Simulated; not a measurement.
This script drives the Python package of the program (0.2.0).

`run_freq.py`
```python
'''Vibrations and zero-point energy of CH5B2NO.'''

import itertools

import dft as az
from ase.data import atomic_numbers, covalent_radii
import numpy as np

config = {
    'basis_set': '6-31G*',
    'xc': 'PBE0',
}

geometry = (
    az.Crystal.molecule()
    .atom('B', [-0.2119, -0.6604, 1.7269])
    .atom('C', [0.9712, -0.2532, 0.7995])
    .atom('N', [0.8817, 0.1001, -0.4572])
    .atom('B', [-0.258, 0.2459, -1.3032])
    .atom('O', [-0.2026, 0.636, -2.713])
    .atom('H', [-1.372, -0.5794, 1.32])
    .atom('H', [-0.0451, -0.9177, 2.8446])
    .atom('H', [1.9895, -0.2837, 1.2637])
    .atom('H', [-1.4039, 0.0286, -0.828])
    .atom('H', [-0.2658, 1.6327, -2.6503])
)

setup = geometry.calculation().basis(gaussian=config['basis_set']).functional(config['xc'])
symbols = [site.symbol for site in geometry.cartesian_sites]
start = np.array([site.position_ang for site in geometry.cartesian_sites], dtype=float)
data = setup.relax(force_tolerance=0.003).run(threads=1, pin='off').report
end = np.array(data['positions_ang'])

# pairs closer than 1.2 times the sum of covalent radii, before or after
radius = [covalent_radii[atomic_numbers[s]] for s in symbols]
span = lambda where, i, j: np.linalg.norm(where[i] - where[j])
bonded = [(i, j) for i, j in itertools.combinations(range(len(symbols)), 2) if min(span(start, i, j), span(end, i, j)) < 1.2 * (radius[i] + radius[j])]
print('pair        before    after (A)')
for i, j in bonded:
    print(f'{symbols[i]}{i}-{symbols[j]}{j}'.ljust(10), f'{span(start, i, j):8.4f} {span(end, i, j):8.4f}')
for first, second in list(itertools.combinations(bonded, 2)):
    shared = set(first) & set(second)
    if shared and symbols[(j := shared.pop())] != 'H':
        i, k = sorted((set(first) | set(second)) - {j})
        u, v = end[i] - end[j], end[k] - end[j]
        angle = np.degrees(np.arccos(np.clip(u @ v / np.linalg.norm(u) / np.linalg.norm(v), -1, 1)))
        print(f'final angle {symbols[i]}{i}-{symbols[j]}{j}-{symbols[k]}{k}: {angle:.2f} deg')

# frequencies need a stationary point, so they are taken at the relaxed geometry
minimum = az.Crystal.molecule()
for symbol, place in zip(symbols, end):
    minimum = minimum.atom(symbol, place.tolist())
vibrating = minimum.calculation()
vibrating = vibrating.basis(gaussian=config['basis_set'])
vibrating = vibrating.functional(config['xc']).phonons(temperatures=(100, 500, 100))
vib = vibrating.run(threads=1, pin='off').report['vibrations']
sums = vib['harmonic_sums']
modes = [m['omega_inv_cm'] for m in sums['modes_at_gamma'] if m['rigid_motion'] == 'no']
print('frequencies (1/cm):', ' '.join(f'{w:.0f}' for w in modes))
print('imaginary modes:', sum(w < 0 for w in modes), ' zero-point energy:', round(sums['zero_point_energy_ev'], 4), 'eV')
print('T (K)   F_vib (eV)   S_vib (meV/K)   C_vib (meV/K)')
for row in zip(sums['temperatures_k'], sums['vibrational_free_energy_ev'], vib['entropy_ev_per_k'], vib['heat_capacity_ev_per_k']):
    print(f'{row[0]:6.1f} {row[1]:11.4f} {1000 * row[2]:13.4f} {1000 * row[3]:15.4f}')
```

It is started by `python run_freq.py`. How long does it take on 1 thread of Arm Neoverse V1 (shared host), and how much memory does it need?

It took about 5.7 min, with a peak of 0.24 GiB, for 2 runs of the engine.

Running `python run_freq.py` prints:
```text
pair        before    after (A)
B0-C1        1.5574   1.5346
B0-H5        1.2321   1.1990
B0-H6        1.1590   1.1960
C1-N2        1.3085   1.2607
C1-H7        1.1195   1.0916
N2-B3        1.4268   1.4123
B3-O4        1.4638   1.3639
B3-H8        1.2594   1.2010
O4-H9        1.0007   0.9629
final angle C1-B0-H5: 117.85 deg
final angle C1-B0-H6: 119.53 deg
final angle B0-C1-N2: 86.11 deg
final angle B0-C1-H7: 149.81 deg
final angle H5-B0-H6: 122.62 deg
final angle N2-C1-H7: 124.03 deg
final angle C1-N2-B3: 154.34 deg
final angle N2-B3-O4: 119.56 deg
final angle N2-B3-H8: 117.22 deg
final angle O4-B3-H8: 122.99 deg
final angle B3-O4-H9: 110.60 deg
frequencies (1/cm): 94 172 196 261 482 519 644 784 877 887 923 951 1029 1059 1189 1200 1308 1408 1863 2613 2646 2713 3169 3879
imaginary modes: 0  zero-point energy: 1.9135 eV
T (K)   F_vib (eV)   S_vib (meV/K)   C_vib (meV/K)
 100.0      1.9095        0.1250          0.2108
 200.0      1.8864        0.3354          0.4198
 300.0      1.8423        0.5484          0.6476
 400.0      1.7766        0.7646          0.8601
 500.0      1.6895        0.9760          1.0351
```

The settings weren't tested for convergence. The frequencies are harmonic and unscaled, in a modest basis.
